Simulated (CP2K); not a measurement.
**C2H3FSe (SMILES CC(F)=[Se]): PM6**

Aim: the vertical singlet–triplet gap of C2H3FSe at PM6, from 2 runs. 

The calculation is run with CP2K 2026.2.

5 further runs of the same task are left out: 1 that didn't finish, 4 set aside as unsound or not needed.

### Step 1. The molecule

C2H3FSe: 7 atoms, total charge 0, spin state singlet. SMILES: `CC(F)=[Se]`. Geometry: a GFN2-xTB relaxation, a rough one for these elements and not checked as a minimum.

Bond lengths: C1–C2 1.483 Å, C2–F3 1.336 Å, C2–Se4 1.749 Å, C1–H5 1.090 Å, C1–H6 1.090 Å, C1–H7 1.088 Å. Angles: C1–C2–F3 113.5°, C1–C2–Se4 127.5°, F3–C2–Se4 119.0°, C2–C1–H5 109.9°, C2–C1–H6 109.9°, C2–C1–H7 110.7°, H5–C1–H6 107.1°, H5–C1–H7 109.6°, H6–C1–H7 109.5°.

### Step 2. A single-point energy at PM6

molecule.pdb reads:

```
HETATM    1 C    MOL A   1       0.135   0.690  -0.016  1.00  0.00           C
HETATM    2 C    MOL A   1      -0.092  -0.774   0.040  1.00  0.00           C
HETATM    3 F    MOL A   1       0.959  -1.459   0.499  1.00  0.00           F
HETATM    4 Se   MOL A   1      -1.538  -1.645  -0.418  1.00  0.00          SE
HETATM    5 H    MOL A   1       0.000   1.048  -1.037  1.00  0.00           H
HETATM    6 H    MOL A   1      -0.600   1.204   0.603  1.00  0.00           H
HETATM    7 H    MOL A   1       1.137   0.937   0.328  1.00  0.00           H
END
```

run.inp reads:

```
&GLOBAL
    PROJECT_NAME run
    RUN_TYPE ENERGY
    PRINT_LEVEL MEDIUM
&END GLOBAL

&FORCE_EVAL
    METHOD QUICKSTEP
    &DFT
        CHARGE 0
        MULTIPLICITY 1
        &QS
            METHOD PM6
            EPS_DEFAULT 1.0E-10
            &SE
                &COULOMB
                    CUTOFF [angstrom] 50
                    RC_RANGE [angstrom] 0
                &END COULOMB
                &EXCHANGE
                    CUTOFF [angstrom] 50
                    RC_RANGE [angstrom] 0
                &END EXCHANGE
            &END SE
        &END QS
        &POISSON
            PERIODIC NONE
            POISSON_SOLVER ANALYTIC
        &END POISSON
        &SCF
            SCF_GUESS ATOMIC
            EPS_SCF 1.0E-06
            MAX_SCF 40
            &OT ON
                MINIMIZER DIIS
                PRECONDITIONER FULL_SINGLE_INVERSE
            &END OT
            &OUTER_SCF
                EPS_SCF 1.0E-06
                MAX_SCF 5
            &END OUTER_SCF
        &END SCF
        &PRINT
            &MOMENTS
                PERIODIC F
                REFERENCE COM
                MAX_MOMENT 1
            &END MOMENTS
            &MO_CUBES
                NLUMO 3
                NHOMO -1
                WRITE_CUBE F
            &END MO_CUBES
            &HIRSHFELD OFF
            &END HIRSHFELD
        &END PRINT
    &END DFT
    &SUBSYS
        &CELL
            ABC [angstrom] 10.7 10.8 9.6
            PERIODIC NONE
        &END CELL
        &TOPOLOGY
            COORD_FILE_NAME molecule.pdb
            COORD_FILE_FORMAT PDB
            CONN_FILE_FORMAT OFF
            &CENTER_COORDINATES
            &END CENTER_COORDINATES
        &END TOPOLOGY
    &END SUBSYS
&END FORCE_EVAL
```

Run with:

```console
$ OMP_NUM_THREADS=1 cp2k.psmp -i run.inp > run.out 2>&1
```

Log:

```text
CP2K| version string:                                       CP2K version 2026.2
[...]
 GLOBAL| Method name                                                        CP2K
[...]
 GLOBAL| Run type                                                         ENERGY
[...]
                             - Atoms:                                          7
[...]
                             - Spherical basis functions:                     19
[...]
 Number of electrons:                                                         24
[...]
     1 OT DIIS     0.80E-01    0.0     0.33699824       -29.6823933699 -2.97E+01
[...]
    16 OT DIIS     0.80E-01    0.0     0.00000075       -32.9795792314 -4.81E-11
  *** SCF run converged in    16 steps ***
  Core-core repulsion energy [eV]:                           1344.28207100094119
  Core Hamiltonian energy [eV]:                             -1447.62378215162335
  Two-electron integral energy [eV]:                        -1588.15655748336530
  Electronic energy [eV]:                                   -2241.70206089330622
  Total energy [eV]:                                         -897.41998989236481
  Atomic reference energy [eV]:                               896.34885455071401
  Heat of formation [kcal/mol]:                               -24.70096973762844
[...]
 SE_DIPOLE| Moment [Debye]         -0.85681614      -2.62798010      -0.06949934
 SE_DIPOLE| Derivative [a.u.]       0.00000000       0.00000000       0.00000000
 *** WARNING in qs_scf_post_se.F:140 :: Printing of MO cube files not ***
 *** implemented for Semi-Empirical method.                           ***
 ENERGY| Total FORCE_EVAL ( QS ) energy [hartree]            -32.979579231364262
[...]
```

It took 1 s on 1 thread of Arm Neoverse N1, shared host; peak memory 0.14 GiB.

### Step 3. The triplet

molecule.pdb is that of step 2.

calc.inp reads:

```
&global
  project calc
  run_type ENERGY
  print_level MEDIUM
&end
&force_eval
  method QUICKSTEP
  &dft
    multiplicity 3
    unrestricted_kohn_sham T
    &qs
      method PM6
      eps_default 1.0E-10
      &se
        &coulomb
          cutoff [angstrom] 50
          rc_range [angstrom] 0
        &end
        &exchange
          cutoff [angstrom] 50
          rc_range [angstrom] 0
        &end
      &end
    &end
    &poisson
      periodic NONE
      poisson_solver ANALYTIC
    &end
    &scf
      scf_guess ATOMIC
      eps_scf 1.0E-06
      max_scf 30
      &ot
        minimizer DIIS
        preconditioner FULL_SINGLE_INVERSE
      &end
      &outer_scf
        eps_scf 1.0E-06
        max_scf 8
      &end
    &end
    &print
      &moments
        periodic F
        reference COM
        max_moment 1
      &end
      &mo_cubes
        nlumo 5
        nhomo -1
        write_cube F
      &end
      &hirshfeld OFF
      &end
    &end
  &end
  &subsys
    &cell
      abc 10.7 10.8 9.6
      periodic NONE
    &end
    &topology
      coord_file_name molecule.pdb
      coord_file_format PDB
      conn_file_format OFF
      &center_coordinates
      &end
    &end
  &end
&end
```

Run with:

```console
$ OMP_NUM_THREADS=1 cp2k.psmp -i calc.inp -o calc.out
```

Log:

```text
CP2K| version string:                                       CP2K version 2026.2
[...]
 GLOBAL| Method name                                                        CP2K
[...]
 GLOBAL| Run type                                                         ENERGY
[...]
                             - Atoms:                                          7
[...]
                             - Spherical basis functions:                     19
[...]
 Number of electrons:                                                         13
[...]
     1 OT DIIS     0.80E-01    0.0     0.16490228       -29.5427037401 -2.95E+01
[...]
     3 OT DIIS     0.80E-01    0.0     0.00000096       -32.9463730510 -3.32E-10
  *** SCF run converged in     3 steps ***
  Core-core repulsion energy [eV]:                           1344.28207100094119
  Core Hamiltonian energy [eV]:                             -1443.14637581817465
  Two-electron integral energy [eV]:                        -1595.30419791032614
  Electronic energy [eV]:                                   -2240.79847477333806
  Total energy [eV]:                                         -896.51640377239676
  Atomic reference energy [eV]:                               896.34885455071401
  Heat of formation [kcal/mol]:                                -3.86377714693911
[...]
 SE_DIPOLE| Moment [Debye]          1.05251244      -1.11755279       0.50176113
 SE_DIPOLE| Derivative [a.u.]       0.00000000       0.00000000       0.00000000
 *** WARNING in qs_scf_post_se.F:140 :: Printing of MO cube files not ***
 *** implemented for Semi-Empirical method.                           ***
 ENERGY| Total FORCE_EVAL ( QS ) energy [hartree]            -32.946373051012273
[...]
```

It took 1.7 s on 1 thread of Arm Neoverse N1, shared host; peak memory 0.14 GiB.

### Step 4. Outcome

At PM6:

| quantity | value |
| --- | --- |
| singlet: total energy | -32.97958 Eh |
| singlet: dipole moment | 2.77 D |
| singlet: heat of formation | -24.7 kcal/mol |
| triplet: total energy | -32.94637 Eh |
| triplet: dipole moment | 1.62 D |
| triplet: heat of formation | -3.9 kcal/mol |
| vertical energy of the triplet above the singlet | 0.904 eV |

**Reading.** At this shape the triplet lies 0.90 eV (87.2 kJ/mol) above the singlet.
